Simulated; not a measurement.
# HfTa3: which structure is lowest, part 4 of 4

Which of 2 starting structures gives the lowest energy for HfTa3? Each is relaxed alike.

DFT PBE, scalar-relativistic, plane waves, PAW.

### Step 10. The relaxation (candidate B)

File input.yaml:

```yaml
crystal:
  lattice:
    - [4.9926538556, 0.0, 0.0]
    - [0.0, 4.9926538556, 0.0]
    - [0.0, 0.0, 4.9926538556]
  atoms:
    - { symbol: Hf, position: [0.0, 0.0, 0.0] }
    - { symbol: Ta, position: [0.5, 0.0, 0.0] }
    - { symbol: Ta, position: [0.0, 0.5, 0.0] }
    - { symbol: Ta, position: [0.0, 0.0, 0.5] }
basis:
  ecutwfc: 420
kpoints:
  mp_grid: { grid: [10, 10, 10] }
hamiltonian:
  xc: pbe
scf:
  occupations: { method: gaussian, width: 0.1 }
output:
  forces: true
  stress: true
  eigenvalues: true
relax:
  adjacent_minimum: "off"
  f_tol: 0.01
  max_steps: 80
  cell: { stress_tol: 0.05 }
```

On the command line:

```sh
> dft run input.yaml --threads 1 --pin off --max-ram 2560MiB --backend cpu --events-out ev --progress --plain --runs-dir out
```

What it wrote:

```text
Warning: RAYON_NUM_THREADS=1 ignored (pool sized by the plan → 1); use --threads N
Engine: dft, aarch64-unknown-linux-gnu
Pseudopotentials: kind: paw
Pseudopotential: Hf, paw, valence charge 26, recommended cutoff 420 eV (normal), Hf.paw
Pseudopotential: Ta, paw, valence charge 13, recommended cutoff 420 eV (normal), Ta.paw
Functional definition: PBE
  parameter kappa = 0.804
  parameter beta = 0.06672455060314922
  exchange = pbe_x(kappa = kappa, mu = beta*pi^2/3)
  correlation = pbe_c(beta = beta)
Crystal: 4 atoms, lattice volume = 124.450 Å³
Basis set: ecut = 420 eV, 2469 PW (Γ), exchange–correlation on 72×72×72 points (8 copies of the dense FFT grid, shifted against one another)
Bands: 39, of which v1, the nominal top of the filled ones, is band 33 counted from 1 (32 counted from 0)
Symmetry: 48 space group operations
Space group: Pm-3m (ITA 221), of the structure as read, at distance tolerance 5.0e-5 Å
k-points: 56 of 1000
Non-local potential: Hf, projectors of the file, l = 0: 3, l = 1: 2, l = 2: 2, l = 3: 3
Non-local potential: Ta, projectors of the file, l = 0: 3, l = 1: 2, l = 2: 2, l = 3: 1
PAW form: soft (Blöchl's): semilocal exchange-correlation on the pseudo side does not see the compensation charge
PAW one-centre angular grid: Hf, 590 points (default); XC on 64 Gauss nodes
PAW one-centre angular grid: Ta, 590 points (default); XC on 64 Gauss nodes
Initial density: superposition of atomic densities (neutral atoms: chi_scale 0, normalization atom), corrected by the library's trained network
Initial wavefunctions: pseudopotential atomic-orbital guess
Functional: x = pbe(κ = 0.804, μ = 0.2195149727645171), c = pbe(β = 0.06672455060314922)
SCF iter   1: F=—  HF=-45506.394681 eV  |F-HF|=—  |Δ(HF+E_count)|=         —  Δρ=7.06e-3  dr2=2.80e-2  ethr=1.77e-3  ⟨swp⟩=4.8  Hψ=8214  notcnv=0
preconditioner: auto → LDOS  [metal: Δε(μ)=0.004 eV  Ē_g=6.417 eV  σ=0.100 eV  W_gap=0.02  n_scr=26 (ndim 8)  ℏωp=19.1 eV  f_vac=0.085  D(μ)=11.56/eV (n_scr^D=146)  β→1.0]
SCF iter   2: F=—  HF=-45506.393621 eV  |F-HF|=—  |Δ(HF+E_count)|=   1.06e-3  Δρ=2.07e-3  dr2=5.57e-3  ethr=4.31e-5  ⟨swp⟩=2.3  Hψ=4680  notcnv=0
SCF iter   3: F=—  HF=-45506.393055 eV  |F-HF|=—  |Δ(HF+E_count)|=   5.67e-4  Δρ=1.19e-3  dr2=1.71e-3  ethr=8.57e-6  ⟨swp⟩=2.0  Hψ=3858  notcnv=0
SCF iter   4: F=—  HF=-45506.391847 eV  |F-HF|=—  |Δ(HF+E_count)|=   1.21e-3  Δρ=4.84e-4  dr2=2.31e-4  ethr=2.62e-6  ⟨swp⟩=2.0  Hψ=3749  notcnv=0
SCF iter   5: F=—  HF=-45506.391869 eV  |F-HF|=—  |Δ(HF+E_count)|=   2.27e-5  Δρ=1.73e-4  dr2=4.19e-5  ethr=3.56e-7  ⟨swp⟩=2.7  Hψ=3620  notcnv=0
SCF iter   6: F=—  HF=-45506.391930 eV  |F-HF|=—  |Δ(HF+E_count)|=   6.10e-5  Δρ=4.75e-5  dr2=3.05e-6  ethr=6.44e-8  ⟨swp⟩=2.0  Hψ=3066  notcnv=0
SCF iter   7: F=—  HF=-45506.391932 eV  |F-HF|=—  |Δ(HF+E_count)|=   1.79e-6  Δρ=8.27e-6  dr2=1.00e-7  ethr=1.54e-10  ⟨swp⟩=6.6  Hψ=10143  notcnv=0
SCF iter   8: F=-45506.391932 eV  HF=-45506.391932 eV  |F-HF|=1.74e-9  |Δ(HF+E_count)|=   6.74e-8  Δρ=2.14e-6  dr2=9.15e-9  ethr=1.54e-10  ⟨swp⟩=4.2  Hψ=6593  notcnv=0
SCF 1 converged in 8 iterations: F = -45506.391932 eV  dr2 = 9.15e-9
relax step   1: F+E_penalty+E_count = -45506.39193204 eV  Δ(F+E_penalty+E_count) = +0.000e0 eV  max|allowed force component| = 7.165e-30 eV/Å  Δτ_max = 0.0000 Å  P = +0.273 GPa  Ω = 124.450 Å³  (8 SCF iters, dr2 threshold 1.00e-7 eV, accepted)
Crystal: 4 atoms, lattice volume = 125.246 Å³
Initial density: handed on by an earlier stage of this run
Initial wavefunctions: those handed on with the density
iter 1 solved again at ethr=3.07e-6 eV; its pass at ethr=3.10e-3 eV (dr2=2.00e-3 eV) is discarded
SCF iter   1: F=—  HF=-45506.392386 eV  |F-HF|=—  |Δ(HF+E_count)|=         —  Δρ=6.82e-4  dr2=2.09e-3  ethr=3.07e-6  ⟨swp⟩=2.1  Hψ=10046  notcnv=0
preconditioner: auto → LDOS  [metal: Δε(μ)=0.005 eV  Ē_g=6.393 eV  σ=0.100 eV  W_gap=0.03  n_scr=26 (ndim 8)  ℏωp=19.1 eV  f_vac=0.088  D(μ)=11.44/eV (n_scr^D=146)  β→1.0]
SCF iter   2: F=—  HF=-45506.391956 eV  |F-HF|=—  |Δ(HF+E_count)|=   4.29e-4  Δρ=3.63e-4  dr2=8.28e-5  ethr=3.07e-6  ⟨swp⟩=2.0  Hψ=2726  notcnv=0
SCF iter   3: F=—  HF=-45506.392059 eV  |F-HF|=—  |Δ(HF+E_count)|=   1.03e-4  Δρ=2.06e-4  dr2=4.41e-5  ethr=1.27e-7  ⟨swp⟩=2.7  Hψ=4109  notcnv=0
SCF iter   4: F=—  HF=-45506.392003 eV  |F-HF|=—  |Δ(HF+E_count)|=   5.57e-5  Δρ=7.76e-5  dr2=1.61e-5  ethr=6.78e-8  ⟨swp⟩=2.7  Hψ=3892  notcnv=0
SCF iter   5: F=—  HF=-45506.391999 eV  |F-HF|=—  |Δ(HF+E_count)|=   4.52e-6  Δρ=1.38e-5  dr2=4.09e-7  ethr=2.48e-8  ⟨swp⟩=2.0  Hψ=3188  notcnv=0
SCF iter   6: F=-45506.391999 eV  HF=-45506.391999 eV  |F-HF|=8.31e-9  |Δ(HF+E_count)|=   6.39e-8  Δρ=4.02e-6  dr2=3.57e-8  ethr=2.87e-10  ⟨swp⟩=5.9  Hψ=8186  notcnv=0
SCF 2 converged in 6 iterations: F = -45506.391999 eV  dr2 = 3.57e-8
relax step   2: F+E_penalty+E_count = -45506.39199878 eV  Δ(F+E_penalty+E_count) = -6.674e-5 eV  max|allowed force component| = 7.165e-30 eV/Å  Δτ_max = 0.0000 Å  P = -0.161 GPa  Ω = 125.246 Å³  energy of the carried Pulay correction = -2.059e-4 eV  (6 SCF iters, dr2 threshold 1.87e-7 eV, accepted)
Crystal: 4 atoms, lattice volume = 124.950 Å³
iter 1 solved again at ethr=4.23e-7 eV; its pass at ethr=3.10e-3 eV (dr2=2.75e-4 eV) is discarded
SCF iter   1: F=—  HF=-45506.392239 eV  |F-HF|=—  |Δ(HF+E_count)|=         —  Δρ=2.55e-4  dr2=2.89e-4  ethr=4.23e-7  ⟨swp⟩=2.1  Hψ=10042  notcnv=0
preconditioner: auto → LDOS  [metal: Δε(μ)=0.002 eV  Ē_g=6.416 eV  σ=0.100 eV  W_gap=0.01  n_scr=26 (ndim 8)  ℏωp=19.1 eV  f_vac=0.088  D(μ)=11.49/eV (n_scr^D=146)  β→1.0]
SCF iter   2: F=—  HF=-45506.392178 eV  |F-HF|=—  |Δ(HF+E_count)|=   6.07e-5  Δρ=1.37e-4  dr2=1.20e-5  ethr=4.23e-7  ⟨swp⟩=2.0  Hψ=2720  notcnv=0
SCF iter   3: F=—  HF=-45506.392235 eV  |F-HF|=—  |Δ(HF+E_count)|=   5.69e-5  Δρ=8.23e-5  dr2=6.88e-6  ethr=1.84e-8  ⟨swp⟩=2.9  Hψ=4246  notcnv=0
SCF iter   4: F=—  HF=-45506.392226 eV  |F-HF|=—  |Δ(HF+E_count)|=   9.00e-6  Δρ=2.87e-5  dr2=2.20e-6  ethr=1.06e-8  ⟨swp⟩=2.8  Hψ=3931  notcnv=0
SCF iter   5: F=-45506.392226 eV  HF=-45506.392226 eV  |F-HF|=1.64e-8  |Δ(HF+E_count)|=   5.79e-7  Δρ=5.08e-6  dr2=5.14e-8  ethr=9.96e-11  ⟨swp⟩=4.1  Hψ=9640  notcnv=0
SCF 3 converged in 5 iterations: F = -45506.392226 eV  dr2 = 5.14e-8
relax step   3: F+E_penalty+E_count = -45506.39222567 eV  Δ(F+E_penalty+E_count) = -2.269e-4 eV  max|allowed force component| = 1.471e-30 eV/Å  Δτ_max = 0.0000 Å  P = -0.001 GPa  Ω = 124.950 Å³  energy of the carried Pulay correction = -1.294e-4 eV  (5 SCF iters, dr2 threshold 6.47e-8 eV, accepted)
Initial wavefunctions: pseudopotential atomic-orbital guess (no wavefunctions were taken with the density)
iter 1 solved again at ethr=2.33e-8 eV; its pass at ethr=3.10e-3 eV (dr2=1.51e-5 eV) is discarded
SCF iter   1: F=—  HF=-45506.392313 eV  |F-HF|=—  |Δ(HF+E_count)|=         —  Δρ=7.89e-6  dr2=5.86e-8  ethr=2.33e-8  ⟨swp⟩=4.1  Hψ=15420  notcnv=0
preconditioner: auto → LDOS  [metal: Δε(μ)=0.003 eV  Ē_g=6.411 eV  σ=0.100 eV  W_gap=0.02  n_scr=26 (ndim 8)  ℏωp=19.1 eV  f_vac=0.088  D(μ)=11.46/eV (n_scr^D=146)  β→1.0]
SCF iter   2: F=—  HF=-45506.392357 eV  |F-HF|=—  |Δ(HF+E_count)|=   4.49e-5  Δρ=2.36e-6  dr2=1.19e-8  ethr=9.02e-11  ⟨swp⟩=2.1  Hψ=3915  notcnv=0
SCF iter   3: F=—  HF=-45506.392357 eV  |F-HF|=—  |Δ(HF+E_count)|=   1.59e-9  Δρ=1.91e-6  dr2=4.23e-9  ethr=1.83e-11  ⟨swp⟩=2.2  Hψ=3880  notcnv=0
SCF iter   4: F=—  HF=-45506.392357 eV  |F-HF|=—  |Δ(HF+E_count)|=   3.91e-9  Δρ=6.75e-7  dr2=8.30e-10  ethr=6.51e-12  ⟨swp⟩=2.8  Hψ=3918  notcnv=0
SCF iter   5: F=—  HF=-45506.392357 eV  |F-HF|=—  |Δ(HF+E_count)|=  1.46e-10  Δρ=2.13e-7  dr2=7.83e-11  ethr=1.28e-12  ⟨swp⟩=2.0  Hψ=3838  notcnv=0
SCF iter   6: F=-45506.392357 eV  HF=-45506.392357 eV  |F-HF|=7.28e-12  |Δ(HF+E_count)|=  2.18e-11  Δρ=7.51e-8  dr2=9.82e-12  ethr=1.00e-12  ⟨swp⟩=5.5  Hψ=7215  notcnv=0
SCF 4 converged in 6 iterations: F = -45506.392357 eV  dr2 = 9.82e-12
relax step   4: F+E_penalty+E_count = -45506.39235749 eV  Δ(F+E_penalty+E_count) = -1.318e-4 eV  max|allowed force component| = 1.791e-30 eV/Å  Δτ_max = 0.0000 Å  P = -0.001 GPa  Ω = 124.950 Å³  stress off target by 6.11e-4 GPa  SCF on the basis re-selected at this cell (its energy is not comparable with the rows above)  (6 SCF iters)
basis re-selected at this cell: Δ(F+E_penalty+E_count) = -1.318e-4 eV, ΔP = +0.001 GPa vs the last step (what re-selecting the basis moved, of the pressure what is left beyond the Pulay correction that the steps carried, after the strain that the cell walked since its last selection, with what the two solves' SCF thresholds leave and, on support functions, any second-order correction that the steps lacked; it is no measure of the basis error at this ecutwfc). This SCF's stress stands 6.11e-4 GPa from its target on what of the cell is left free (relax.cell.stress_tol is 5.00e-2 GPa) and its largest allowed force component is 1.79e-30 eV/Å (relax.f_tol is 1.00e-2 eV/Å): within both
SCF converged after 6 iterations
Free energy (F): -45506.392357 eV
Harris-Foulkes:  -45506.392357 eV  (|F-HF|=7.28e-12)
Internal energy: -45506.335054 eV  (E = F + TS)
E sigma→0 (E₀):  -45506.363706 eV
Entropy (-TS):   -0.057303 eV (-14.326 meV/atom)
Fermi energy:    10.014445 eV
--- Per-component energies (eV) ---
  E_band       = -857.715373
  E_kinetic    = 1524.878825
  E_local      = -12207.280329  (includes V_loc(G=0)·N_el)
  E_nonlocal   = -1197.840197
  E_hartree    = 5410.362437
  E_xc         = -950.428724
  E_vxc        = -871.509954  (∫ρ·V_xc dr)
  E_paw        = -32121.258663  (= ΣΔE_a)
  E_vpaw       = 1073.310919  (= ΣTr[D̂ρ^β])
  E_aug_tail   = 0.000420  (compensation charges beyond the density's cutoff)
  E_ewald      = -5964.768823
  E_smearing   = -0.057303  (= −TS)
  E_closure    = -0.000000  (closes the sum)
  Σ components = -45506.392357   (vs F -45506.392357, Δ=0.00e0)
--- Forces (eV/Å), atoms counted from 1 ---
  atom   1  Hf    -0.00000000     0.00000000    -0.00000000
  atom   2  Ta    -0.00000000     0.00000000     0.00000000
  atom   3  Ta    -0.00000000    -0.00000000    -0.00000000
  atom   4  Ta     0.00000000     0.00000000    -0.00000000
  max |Σ_I F_I| component: 2.89e-30 eV/Å
--- Stress (GPa, compression-positive) ---
       -0.000611       0.000000       0.000000
        0.000000      -0.000611      -0.000000
        0.000000      -0.000000      -0.000611
  P = ⅓ Tr σ = -0.0006 GPa (-0.006 kbar)
--- Band table (eV; the first three rows and the last of 56) ---
  k-point 0: bands = ["-58.3631", "-58.3501", "-58.3501", "-50.1522", "-25.0584", "-25.0584", "-25.0584", "-24.8629", "-24.8629", "-24.8629", "-24.8278", "-24.8278", "-24.8278", "-18.7971", "-18.7971", "-18.7971", "-0.1742", "-0.1742", "-0.1742", "-0.1689", "-0.1689", "-0.1689", "-0.1530", "4.2983", "6.8530", "6.8530", "6.8530", "7.3843", "7.3843", "8.3407", "9.1003", "9.1003", "11.3967", "11.3967", "11.3967", "12.2131", "12.2131", "12.2131", "12.8976"]
  k-point 1: bands = ["-58.3627", "-58.3503", "-58.3501", "-50.1526", "-25.0562", "-25.0562", "-25.0389", "-24.8634", "-24.8634", "-24.8630", "-24.8294", "-24.8294", "-24.8263", "-18.8378", "-18.7979", "-18.7979", "-0.1778", "-0.1748", "-0.1748", "-0.1696", "-0.1696", "-0.1690", "-0.1531", "4.3807", "6.8634", "6.9228", "6.9228", "7.4075", "7.4753", "8.3866", "9.1063", "9.1458", "11.3285", "11.3285", "11.3617", "11.8710", "11.9449", "11.9449", "12.7966"]
  k-point 2: bands = ["-58.3618", "-58.3509", "-58.3501", "-50.1538", "-25.0503", "-25.0503", "-24.9888", "-24.8648", "-24.8648", "-24.8632", "-24.8334", "-24.8334", "-24.8205", "-18.9452", "-18.8001", "-18.8001", "-0.1866", "-0.1768", "-0.1768", "-0.1707", "-0.1707", "-0.1692", "-0.1532", "4.6020", "6.8912", "7.1225", "7.1225", "7.4671", "7.6447", "8.5717", "9.1556", "9.2857", "11.0632", "11.0632", "11.2708", "11.2884", "11.5973", "11.5973", "12.4777"]
  k-point 55: bands = ["-58.3532", "-58.3532", "-58.3532", "-50.1660", "-24.9212", "-24.9212", "-24.9212", "-24.8231", "-24.8231", "-24.8231", "-24.8169", "-24.7412", "-24.7412", "-19.2531", "-19.2531", "-19.2531", "-0.2155", "-0.2155", "-0.2155", "-0.1846", "-0.1846", "-0.1846", "-0.1554", "7.7681", "7.7681", "7.7681", "8.8868", "9.6687", "9.6687", "9.6687", "9.8135", "10.0198", "10.0198", "10.0198", "11.5249", "11.5249", "11.5249", "11.9374", "11.9374"]
--- Relaxed structure (3 steps of the walk, 3 accepted, 1 SCFs on fresh bases) ---
  F+E_penalty+E_count = -45506.39235749 eV   max|allowed force component| = 1.791e-30 eV/Å   (the final SCF, on the basis selected at the relaxed cell)
  cell:  # Å, volume = 124.9500 Å³
    - [4.999333598172552, 3.851859888774472e-34, 0.0]
    - [6.419766481290786e-35, 4.999333598172552, -7.222237291452134e-35]
    - [-1.925929944387236e-34, -7.222237291452134e-35, 4.999333598172552]
  atoms:
    - { symbol: Hf, position: [-1.6491311073690548e-47, 4.682435969676679e-48, 6.829504170406476e-48] }
    - { symbol: Ta, position: [0.5, 6.687257304650674e-48, -5.2306235953949255e-48] }
    - { symbol: Ta, position: [-4.189157768363003e-47, 0.5, -2.3065959448095648e-48] }
    - { symbol: Ta, position: [-3.312090028746249e-47, 8.154605130491289e-48, 0.5] }
```

Run time: 71 s. Hardware: 1 thread of Arm Neoverse V1, shared host; peak memory 0.51 GiB.

Step by step:

| step | E - E(step 1) (eV/cell) | largest force component (eV/Å) | pressure (GPa) | volume (Å³) |
| --- | --- | --- | --- | --- |
| 1 | 0.0000 | 0.0000 | 0.27 | 124.45 |
| 2 | -0.0001 | 0.0000 | -0.16 | 125.25 |
| 3 | -0.0003 | 0.0000 | 0.00 | 124.95 |
| 4 | -0.0004 | 0.0000 | 0.00 | 124.95 |

Step 1 is the start. Step 4 repeats the geometry before it on a plane-wave basis chosen anew for that cell, so its energy need not be comparable with the rows above.

|  | before | after | change |
| --- | --- | --- | --- |
| a (Å) | 4.993 | 4.999 | +0.1 % |
| b (Å) | 4.993 | 4.999 | +0.1 % |
| c (Å) | 4.993 | 4.999 | +0.1 % |
| volume (Å³/atom) | 31.11 | 31.24 | +0.4 % |
| shortest distance (Å) | 2.496 | 2.500 | +0.1 % |
| space group (0.01 Å) | Pm-3m | Pm-3m | same |

Forces and stress were held to the start's 48 operations: a distortion of lower symmetry was not tested.

### Step 11. Changing settings: xc r2scan, occupations.method tetrahedron_uncorrected, mixing.algorithm anderson, mixing.beta 0.3, mixing.ndim 4, width left out

File input.yaml:

```yaml
crystal:
  lattice:
    - [4.9993335982, 0.0, 0.0]
    - [0.0, 4.9993335982, 0.0]
    - [0.0, 0.0, 4.9993335982]
  atoms:
    - { symbol: Hf, position: [0.0, 0.0, 0.0] }
    - { symbol: Ta, position: [0.5, 0.0, 0.0] }
    - { symbol: Ta, position: [0.0, 0.5, 0.0] }
    - { symbol: Ta, position: [0.0, 0.0, 0.5] }
basis:
  ecutwfc: 420
kpoints:
  mp_grid: { grid: [10, 10, 10] }
hamiltonian:
  xc: r2scan
scf:
  occupations: { method: tetrahedron_uncorrected }
  mixing: { algorithm: anderson, beta: 0.3, ndim: 4 }
output:
  forces: true
  eigenvalues: true
  stress: true
```

On the command line:

```sh
> dft run input.yaml --threads 1 --pin off --max-ram 2560MiB --backend cpu --events-out ev --progress --plain --runs-dir out
```

What it wrote, cut to the lines that bear on the results:

```text
Warning: basis.ecutwfc = 420 eV is below the records' recommended 500 eV, and the density's cutoff is lower with it unless basis.ecutrho_ratio is high enough to keep the records' density cutoff: compare with a run at a higher cutoff
Warning: RAYON_NUM_THREADS=1 ignored (pool sized by the plan → 1); use --threads N
[...]
[... 1 set-up line as earlier in the session ...]
Pseudopotential: Hf, paw, valence charge 26, recommended cutoff 500 eV (meta_gga), Hf.paw
Pseudopotential: Ta, paw, valence charge 13, recommended cutoff 500 eV (meta_gga), Ta.paw
Functional definition: r2SCAN
[...]
E sigma→0 (E₀):  -45553.821366 eV
Entropy (-TS):   -0.000381 eV (-0.095 meV/atom)
Fermi energy:    9.901289 eV
[...]
--- Forces (eV/Å), atoms counted from 1 ---
  atom   1  Hf    -0.00000000    -0.00000000    -0.00000000
  atom   2  Ta    -0.00000000    -0.00000000    -0.00000000
  atom   3  Ta     0.00000000     0.00000000    -0.00000000
  atom   4  Ta     0.00000000     0.00000000     0.00000000
[...]
--- Stress (GPa, compression-positive) ---
       -2.185617       0.000000       0.000000
       -0.000000      -2.185617      -0.000000
        0.000000       0.000000      -2.185617
  P = ⅓ Tr σ = -2.1856 GPa (-21.856 kbar)
--- Band table (eV; the first three rows and the last of 56) ---
[...]
```

Run time: 45 s. Hardware: 1 thread of Arm Neoverse V1, shared host; peak memory 0.66 GiB.

| run | ending | energy change | pressure (GPa) | gap (eV) | force (eV/Å) | cycles | time |
| --- | --- | --- | --- | --- | --- | --- | --- |
| step 10 | converged | - | 0.0 | 0.00 | 0.00 | - | 71 s |
| variant | converged | not comparable | -2.2 | 0.00 | 0.00 | 15 | 45 s |

Total energies don't compare across a change of functional; the pressure goes from 0.0 to -2.2 GPa. The smearing changed too. The cutoff is under what these potentials recommend, as the log warns, so basis error is mixed in.

### Step 12. What came out

This closing draws on all 4 parts.

Formation energies count from the elements, computed with the same settings in runs not shown here.

```
candidate                               start  space group at the end  atoms  volume (Å³/atom)  energy above the lowest (meV/atom)  gap on the mesh (eV)  formation energy (eV/atom)
        A  Cu3Au (L1_2) type (Pm-3m, No. 221)                   Pm-3m      4             19.60                                 0.0                  0.00                      +0.239
        B          ReO3 type (Pm-3m, No. 221)                   Pm-3m      4             31.24                              2698.0                  0.00                      +2.937
```

**Reading.** A (Pm-3m) is lowest, 2698 meV/atom under B. Other structures, not tried here, may lie lower. The lowest formation energy here, +0.24 eV/atom, is positive, so the elements lie lower than the structures tried; another structure of the compound can lie lower. The runs treat Hf, Ta without spin-orbit coupling.
